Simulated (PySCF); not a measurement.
# C₅H₄F₃O−: runs on many settings, part 2 of 2

PySCF 2.14.0. Atoms count from 0. Earlier steps stand in the parts before.

## (6) Indirect couplings: PBE0/MINI

The job: settings as JSON, then the geometry in Å.

```
{"job": {"kind": "j", "xc": "PBE0", "basis": "MINI"}, "charge": -1, "multiplicity": 1}
O     -0.529304     1.350783     1.005211
C     -0.419541     0.536874     0.009629
C      1.044708     0.441570    -0.424788
F      1.500556     1.446453    -1.227377
C      1.970157    -0.343443     0.109010
F      3.319154    -0.237778    -0.041131
F      1.720557    -1.416399     0.874547
C     -1.198632    -0.762309    -0.200187
C     -1.390602     0.390383    -1.163422
H     -2.008172    -0.969564     0.484522
H     -0.685382    -1.644730    -0.558884
H     -2.326595     0.927912    -1.109945
H     -1.001291     0.280732    -2.167871
```

Method: PBE0/MINI indirect spin-spin coupling, non-relativistic, gas phase.

Output:

```text
coarse grid: 12256 points
cycle   1  E = -562.6308148669  dE =  1.842e+00  |g| = 8.212e-01  |ddm| = 5.851e+00
cycle   2  E = -558.0860089760  dE =  4.545e+00  |g| = 2.726e+00  |ddm| = 6.568e+00
cycle   3  E = -562.8335532229  dE = -4.748e+00  |g| = 4.327e-01  |ddm| = 6.261e+00
cycle   4  E = -562.9082797636  dE = -7.473e-02  |g| = 1.196e-01  |ddm| = 1.111e+00
cycle   5  E = -562.9128452275  dE = -4.565e-03  |g| = 5.346e-02  |ddm| = 3.604e-01
cycle   6  E = -562.9138046126  dE = -9.594e-04  |g| = 9.874e-03  |ddm| = 1.150e-01
cycle   7  E = -562.9138356051  dE = -3.099e-05  |g| = 2.698e-03  |ddm| = 1.797e-02
cycle   8  E = -562.9138380186  dE = -2.413e-06  |g| = 1.132e-03  |ddm| = 5.320e-03
final grid: 123552 points
cycle   9  E = -562.9985087373  dE = -9.045e-06  |g| = 6.634e-03  |ddm| = 2.364e-02
cycle  10  E = -562.9984712799  dE =  3.746e-05  |g| = 1.236e-02  |ddm| = 3.363e-02
cycle  11  E = -562.9985217873  dE = -5.051e-05  |g| = 1.529e-03  |ddm| = 2.570e-02
cycle  12  E = -562.9985227726  dE = -9.853e-07  |g| = 1.461e-04  |ddm| = 3.467e-03
cycle  13  E = -562.9985227782  dE = -5.648e-09  |g| = 6.505e-05  |ddm| = 3.438e-04
cycle  14  E = -562.9985227797  dE = -1.536e-09  |g| = 1.995e-05  |ddm| = 1.556e-04
cycle  15  E = -562.9985227799  dE = -1.562e-10  |g| = 3.230e-06  |ddm| = 4.477e-05
converged SCF energy = -562.9985227799

Indirect spin-spin couplings (Hz)
  i      j    bonds     total        FC       PSO       DSO        SD
  0 O    3 F    3     13.335    -0.063    10.991     0.010     2.396
  0 O    5 F    4      7.973    -2.317     4.693     0.093     5.504
  0 O    6 F    4      2.185    -1.098    -0.531     0.008     3.806
  0 O    9 H    3      0.928     0.998    -0.073     0.004         -
  0 O   10 H    3      1.274     0.739     0.313     0.222         -
  0 O   11 H    3      0.877     0.981    -0.112     0.009         -
  0 O   12 H    3      1.291     0.770     0.294     0.227         -
  1 C    3 F    2     10.026     7.051     1.714     0.244     1.016
  1 C    5 F    3     -7.006    -6.092    -1.256    -0.181     0.524
  1 C    6 F    3     -2.597    -3.641     0.295     0.210     0.539
  1 C    9 H    2     -1.962    -2.112     0.114     0.036         -
  1 C   10 H    2     -2.180    -2.272     0.046     0.046         -
  1 C   11 H    2     -1.877    -2.024     0.125     0.022         -
  1 C   12 H    2     -2.165    -2.259     0.063     0.031         -
  2 C    3 F    1   -318.443  -296.227   -18.459     1.457    -5.213
  2 C    5 F    2    -26.706    -4.635   -29.246     0.044     7.131
  2 C    6 F    2     11.766    12.776   -12.536     0.113    11.413
  2 C    9 H    3      2.446     2.541     0.146    -0.241         -
  2 C   10 H    3      0.843     0.396     0.085     0.362         -
  2 C   11 H    3      1.688     1.757     0.177    -0.246         -
  2 C   12 H    3      1.027     0.547     0.124     0.356         -
  3 F    4 C    2     20.160    15.740    -8.237     0.230    12.427
  3 F    5 F    3     26.053     3.787   -10.033     0.320    31.979
  3 F    6 F    3   -216.744   -30.876  -211.511    -1.202    26.845
  3 F    7 C    3      2.279     2.463     0.154    -0.206    -0.132
  3 F    8 C    3      0.988     1.157     0.065     0.070    -0.305
  3 F    9 H    4      1.787     1.426     1.267    -1.328     0.422
  3 F   10 H    4      0.659    -0.512     1.979    -0.587    -0.222
  3 F   11 H    4      0.383     0.426     0.635    -0.661    -0.017
  3 F   12 H    4      1.228    -0.062     0.809     0.813    -0.332
  4 C    5 F    1   -344.400  -321.478   -17.064     1.510    -7.368
  4 C    6 F    1   -334.209  -304.098   -21.885     1.547    -9.773
  4 C   10 H    4      0.346     0.114    -0.065     0.297         -
  4 C   11 H    4      0.175     0.403     0.051    -0.280         -
  5 F    6 F    2    105.981   -47.079    78.845     0.078    74.137
  5 F    7 C    4     -2.831    -2.558     0.221    -0.202    -0.291
  5 F    8 C    4      2.053     1.760     0.614    -0.224    -0.098
  5 F    9 H    5      0.296     0.103     1.104    -1.029     0.119
  5 F   10 H    5      0.830    -0.054     1.425    -0.504    -0.037
  5 F   11 H    5      0.560     0.062     1.112    -1.048     0.435
  5 F   12 H    5      0.310    -0.382     1.374    -0.556    -0.127
  6 F    7 C    4     -0.464    -0.637    -0.002     0.183    -0.007
  6 F    9 H    5     -0.350    -0.019    -0.362    -0.096     0.128
  6 F   11 H    5     -0.165     0.403     0.439    -0.984    -0.024
  6 F   12 H    5      0.215    -0.018     0.712    -0.507     0.029
  7 C    9 H    1     83.426    82.232     0.015     1.178         -
  7 C   10 H    1     81.167    79.972    -0.042     1.236         -
  7 C   11 H    2     -2.271    -2.437     0.354    -0.188         -
  7 C   12 H    2     -2.207    -2.386     0.348    -0.169         -
  8 C    9 H    2     -2.256    -2.427     0.357    -0.187         -
  8 C   10 H    2     -2.231    -2.411     0.345    -0.165         -
  8 C   11 H    1     84.211    83.037     0.015     1.159         -
  8 C   12 H    1     80.464    79.279    -0.017     1.201         -
  9 H   10 H    2     -6.890    -5.615     0.741    -2.016         -
  9 H   11 H    3      3.823     3.783     0.010     0.030         -
  9 H   12 H    3      1.161     2.915     0.533    -2.287         -
 10 H   11 H    3      1.181     2.911     0.525    -2.255         -
 10 H   12 H    3      4.431     4.295    -0.012     0.148         -
 11 H   12 H    2     -6.930    -5.588     0.760    -2.103         -
```

Run time: 4.5 s. Hardware: 1 thread of Arm Neoverse V2, shared host; peak memory 0.54 GiB.

This basis has no tight s functions, so the Fermi-contact terms are rough.

This run: J(C4,F5) -344.4 Hz, J(C4,F6) -334.2 Hz, J(C2,F3) -318.4 Hz (means over like pairs).

## (7) Side by side: spin-spin couplings

Couplings (Hz), each a mean over the pairs like the one named, with basis size and wall time:

| run | C4–F5 | C4–F6 | C2–F3 | F5–F6 | F3–F6 | C7–H9 | C7–H10 | functions | time |
| --- | --- | --- | --- | --- | --- | --- | --- | --- | --- |
| wB97X-D/def2-SVPD | -399.0 | -357.7 | -371.7 | 313.8 | -74.5 | 184.8 | 176.0 | 224 | 52 s |
| PBE0/MINI | -344.4 | -334.2 | -318.4 | 106.0 | -216.7 | 83.8 | 80.8 | 49 | 4.5 s |

## (8) Summary of results

What follows sums up all 2 parts.

| quantity | value |
| --- | --- |
| 13C shifts against TMS (WP04/pcSseg-0, means over atoms taken as alike) | 180.4, 172.7, 78.3, 18.4 ppm |
| 1H shifts against TMS (WP04/pcSseg-0, means over atoms taken as alike) | 0.83, -0.11 ppm |
| 17O shifts against H2O (WP04/pcSseg-0) | 137.4 ppm |
| 19F shifts against CFCl3 (WP04/pcSseg-0) | -140.4, -147.0, -187.9 ppm |
| largest coupling of the table (wB97X-D/def2-SVPD) | 1J(C,F) C4–F5, -399.0 Hz |
| range of J(C4,F5), mean over like pairs | -399.0 to -344.4 Hz |
| property runs in this session | 5, of which 1 failed and 2 gave unsound results |

In words: Single values in the summary come from the first sound run of each kind (WP04/pcSseg-0; wB97X-D/def2-SVPD), which need not be the best level. At WP04/pcSseg-0: Shielding is most anisotropic at O0 (span 399 ppm, paramagnetic term -205 ppm). In the run at wB97X-D/def2-SVPD, the largest coupling of the table is C4–F5, -399.0 Hz, of which the Fermi-contact term gives -395.5 Hz. Couplings across rotatable bonds belong to this one conformer; where others are populated, the observed values are averages. Density functionals describe couplings to fluorine poorly, F–F couplings above all, so those rows are rough. The coupling C4–F5, as a mean over pairs of its kind, runs from -399.0 Hz (wB97X-D/def2-SVPD) to -344.4 Hz (PBE0/MINI). Couplings from bases without tight functions are rough. 

The anion's highest level is positive in at least one run, so there the basis alone may hold the extra electron.
